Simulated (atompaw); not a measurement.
# P: generating and testing a PAW (atompaw) potential

Task: generate the file, and judge it by its logarithmic derivatives, its ghosts and its cutoff.

Program: atompaw 4.2.0.5. Reference atom: PBEsol, scalar-relativistic, spherical and spin-unpolarised. All values are calculated.

## (1) The design

Typed settings, in words:

```
element                 : phosphorus (P, Z = 15)
type                    : PAW
frozen core             : [Ne]
valence charge          : 5
reference configuration : 3s2 3p3
partial waves           : 3s (bound): rc 1.75 bohr; 3s channel at 4.15 Ry: rc 1.75 bohr; 3p (bound): rc 1.75 bohr; 3p channel at 3.45 Ry: rc 1.75 bohr; 3d channel at 0.45 Ry: rc 1.75 bohr; 3d channel at 3.25 Ry: rc 1.50 bohr
local potential         : bessel scheme, radius 1.40 bohr
core correction         : smooth core density matched at 1.55 bohr
augmentation charge     : besselshape compensation charge, radius 1.45 bohr; PAW radius 1.75 bohr; waves and projectors: custom rrkj vanderbiltortho
```

## (2) The generation run

File P.input:

```
P 15
GGA-PBESOL scalarrelativistic loggrid 1500 logderivrange -3 5 201
3 3 0 0 0 0
3 1 3
0 0 0
c
c
v
c
v
2
1.75 1.45 1.40 1.55
y
4.15
n
y
3.45
n
y
0.45
y
3.25
n
custom rrkj vanderbiltortho besselshape
bessel
1.75
1.75
1.75
1.75
1.75
1.50
PWSCFOUT
UPFDX 0.0125d0 UPFXMIN -7.d0 UPFZMESH 15.d0
END
```

On the command line:

```sh
$ atompaw < P.input > P.log
```

What the program wrote to the file P (summary file):

```text
 Completed calculations for P (AE)

 Exchange-correlation type: GGA, Perdew-Burke-Ernzerhof modified (PBEsol)

 Radial integration grid is logarithmic 
 r0 =   5.3031253E-04 h =   7.9546880E-03   n =      1500 rmax =   8.0000000E+01

 Scalar relativistic calculation

 AEatom converged in  31 iterations
   nz     =  15.00
   delta  =       4.962942963954E-17

 All Electron Orbital energies:         
  n  l      occupancy      energy
  1  0      2.0000000E+00 -1.5289727E+02
  2  0      2.0000000E+00 -1.2757081E+01
  3  0      2.0000000E+00 -1.0228961E+00
  2  1      6.0000000E+00 -9.1381529E+00
  3  1      3.0000000E+00 -4.0275382E-01

 Total energy
   Total                    :     -682.62685302615523

 ---
 Completed calculations for P (SC)

 Exchange-correlation type: GGA, Perdew-Burke-Ernzerhof modified (PBEsol)

 Radial integration grid is logarithmic 
 r0 =   5.3031253E-04 h =   7.9546880E-03   n =      1500 rmax =   8.0000000E+01

 Scalar relativistic calculation

 SCatom converged in   4 iterations
   nz     =  15.00
   delta  =       2.335514377882E-17

 Valence Electron Orbital energies:         
  n  l      occupancy      energy
   3  0      2.0000000E+00 -1.0228961E+00
   3  1      3.0000000E+00 -4.0275382E-01

 Total energy
   Total                    :     -682.62685302636078
   Valence                  :      -53.92592553542734

 PAW parameters: 
       lmax =            2
         rc =    1.7567775706067623     
        irc =         1020
   rc_shape =    1.4513660152812233     
    rc_vloc =    1.4058957262889691     
    rc_core =    1.5591216668406103     
   Vloc: truncated form - Vps(r)=A.sin(qr)/r for r<rc
   Projector type: RRKJ pseudization + Vanderbilt ortho.
   Bessel compensation charge shape zeroed at   1.4514E+00

 Number of basis functions     6
 No.   n  nodes  l      Energy         Cp coeff         Occ
  1    3    2    0   -0.1022896E+01  0.6414317E+01  0.2000000E+01
  2  999    3    0    0.4150000E+01  0.2545450E+00  0.0000000E+00
  3    3    1    1   -0.4027538E+00  0.2807654E+02  0.3000000E+01
  4  999    2    1    0.3450000E+01  0.3890536E-01  0.0000000E+00
  5  999    0    2    0.4500000E+00 -0.5029777E+02  0.0000000E+00
  6  999    1    2    0.3250000E+01 -0.2048623E+01  0.0000000E+00

 Eigenvalues of overlap operator (in the basis of projectors):
    1        7.99406290E-03
    2        1.00509223E-01
    3        3.27820212E-01
    4        1.86437147E+01
    5        2.48931172E+01
    6        2.29799302E+02

 Orbital leakage outside PAW augmentation regions
   orb  is_core?  %out_of_sphere
   1 0    T           0.00
   2 0    T           0.03
   3 0    F          52.37
   2 1    T           0.06
   3 1    F          69.64

 Summary of PAW energies
   Total valence energy     :    -53.92594223019262
   Smooth energy            :     21.18043176226155
   One center               :    -75.10637399245417
   Smooth kinetic           :      4.85812802928784
   Vloc energy              :      1.76747792766922
   Smooth exch-corr         :     -3.62617795749093
   One-center xc            :    -41.14199244250857

  Detected negative values for pseudo core + nhat
    which may cause trouble 
  Please try reducing rc_core and or adjusting compensation charge shape
```

Wall time 1.2 s (1 thread of Intel Xeon 6975P-C, shared host).

All-electron and pseudo partial waves u(r) = r·R(r), from the program's wave files:

```csv
r (bohr),3s AE,3s PS,3p AE,3p PS
0.067,0.1896,0.0562,-0.0744,0.0033
0.135,0.0107,0.1129,-0.1870,0.0133
0.202,-0.1912,0.1681,-0.2644,0.0295
0.269,-0.3234,0.2225,-0.2962,0.0515
0.337,-0.3745,0.2764,-0.2876,0.0791
0.404,-0.3571,0.3281,-0.2490,0.1110
0.471,-0.2923,0.3780,-0.1903,0.1466
0.538,-0.1977,0.4259,-0.1194,0.1851
0.606,-0.0853,0.4723,-0.0410,0.2262
0.673,0.0312,0.5156,0.0380,0.2679
0.740,0.1463,0.5562,0.1158,0.3099
0.808,0.2568,0.5945,0.1913,0.3520
0.875,0.3566,0.6293,0.2611,0.3923
0.942,0.4458,0.6611,0.3254,0.4308
1.010,0.5249,0.6900,0.3847,0.4676
1.077,0.5916,0.7151,0.4373,0.5012
1.144,0.6476,0.7369,0.4841,0.5319
1.212,0.6938,0.7555,0.5256,0.5601
1.279,0.7295,0.7704,0.5609,0.5847
1.346,0.7563,0.7817,0.5908,0.6064
1.413,0.7750,0.7895,0.6157,0.6251
1.481,0.7865,0.7938,0.6362,0.6412
1.548,0.7915,0.7946,0.6520,0.6542
1.615,0.7909,0.7918,0.6638,0.6646
1.683,0.7854,0.7855,0.6722,0.6723
1.750,0.7758,0.7758,0.6772,0.6772
```

## (3) Logarithmic derivatives

Taken from the files of the generation run. The phase is arctan(r·u′/u) with u = r·R, unwrapped, with energies in Ry. A pole is an energy at which the radial function vanishes at the test radius. The pseudo phase is shifted by a multiple of π to meet the all-electron one at the reference energy. Levels narrower than the energy grid can be missing from the poles. The last column is the largest difference on the grid between −1 and +1 Ry.

```tsv
channel	radius (bohr)	reference (Ry)	poles AE	poles PS	window around the reference with phases within 0.05 rad (Ry)	largest difference near zero (rad)
s	1.76	-1.02	2.72	2.72	the whole range	0.000
p	1.76	-0.40	3.77	3.77	the whole range	0.000
d	1.76	0.45	4.34	4.34	the whole range	0.000
```

Phases (rad) along the scan:

```csv
E (Ry),p AE,p PS,s AE,s PS
-3.00,1.155,1.154,1.013,1.012
-2.52,1.099,1.098,0.883,0.882
-2.04,1.018,1.018,0.663,0.663
-1.56,0.895,0.895,0.271,0.271
-1.08,0.692,0.691,-0.308,-0.308
-0.60,0.332,0.332,-0.808,-0.808
-0.12,-0.220,-0.220,-1.101,-1.101
0.36,-0.738,-0.739,-1.269,-1.269
0.84,-1.057,-1.058,-1.373,-1.374
1.32,-1.240,-1.240,-1.445,-1.445
1.80,-1.353,-1.354,-1.498,-1.498
2.28,-1.431,-1.431,-1.539,-1.539
2.76,-1.487,-1.487,-1.573,-1.573
3.24,-1.531,-1.531,-1.603,-1.603
3.72,-1.567,-1.567,-1.630,-1.630
4.20,-1.599,-1.599,-1.656,-1.656
4.68,-1.628,-1.628,-1.681,-1.681
```

## (4) Cutoff and ghost test in a Bessel basis

This step uses the generator's waves and projectors in a separate script. Basis: spherical Bessel functions vanishing at 20 bohr, q² up to the cutoff; potential fixed at the reference.

All-electron valence levels (Ry): 3s -1.0229, 3p -0.4028. The lowest levels of each channel (Ry) by cutoff; the last column sums, over occupied levels, occupation times the distance from the level at 400 Ry. A positive value at high cutoff is not a bound level.

```csv
cutoff (Ry),s #1,p #1,d #1,f #1,Σ f·Δε (mRy)
8,-1.0219,-0.3902,0.0652,0.1143,40.1
10,-1.0225,-0.3970,0.0651,0.1143,18.3
12,-1.0227,-0.4001,0.0650,0.1143,8.6
15,-1.0227,-0.4018,0.0650,0.1143,3.3
18,-1.0228,-0.4023,0.0649,0.1143,1.8
21,-1.0228,-0.4026,0.0649,0.1143,1.0
25,-1.0229,-0.4027,0.0649,0.1143,0.4
30,-1.0229,-0.4028,0.0649,0.1143,0.2
400,-1.0230,-0.4028,0.0649,0.1143,0.0
```

The sum stays within 10 mRy from 12 Ry and within 1 mRy from 21 Ry. The sum leaves out empty levels, which can need more. Ghost test: no level below the all-electron spectrum of its channel (s, p, d, f tested).

## (5) Outcome

```
                                                quantity             value
               cutoffs for 10 and 1 mRy, occupied levels   12 Ry and 21 Ry
                                            bound ghosts        none found
largest phase difference near zero energy, channels read         0.000 rad
         lowest eigenvalue of the overlap (Bessel basis)         0.612 (s)
        share of valence orbitals outside the PAW sphere  3s 52 %, 3p 70 %
                                                UPF file       not written
```

The potential is soft on the atom at that tolerance: the looser tolerance needs 12 Ry. The slowest occupied level is 3p: taken alone it needs 15 Ry to come within 1 mRy, against 10 Ry for 3s. No bound ghost shows below the valence levels. Near zero energy the phases of the channels with partial waves agree within 0.001 rad. The pseudo core plus compensation charge is negative at some radii, so no UPF file was written. All of this concerns the isolated atom, not yet a solid.
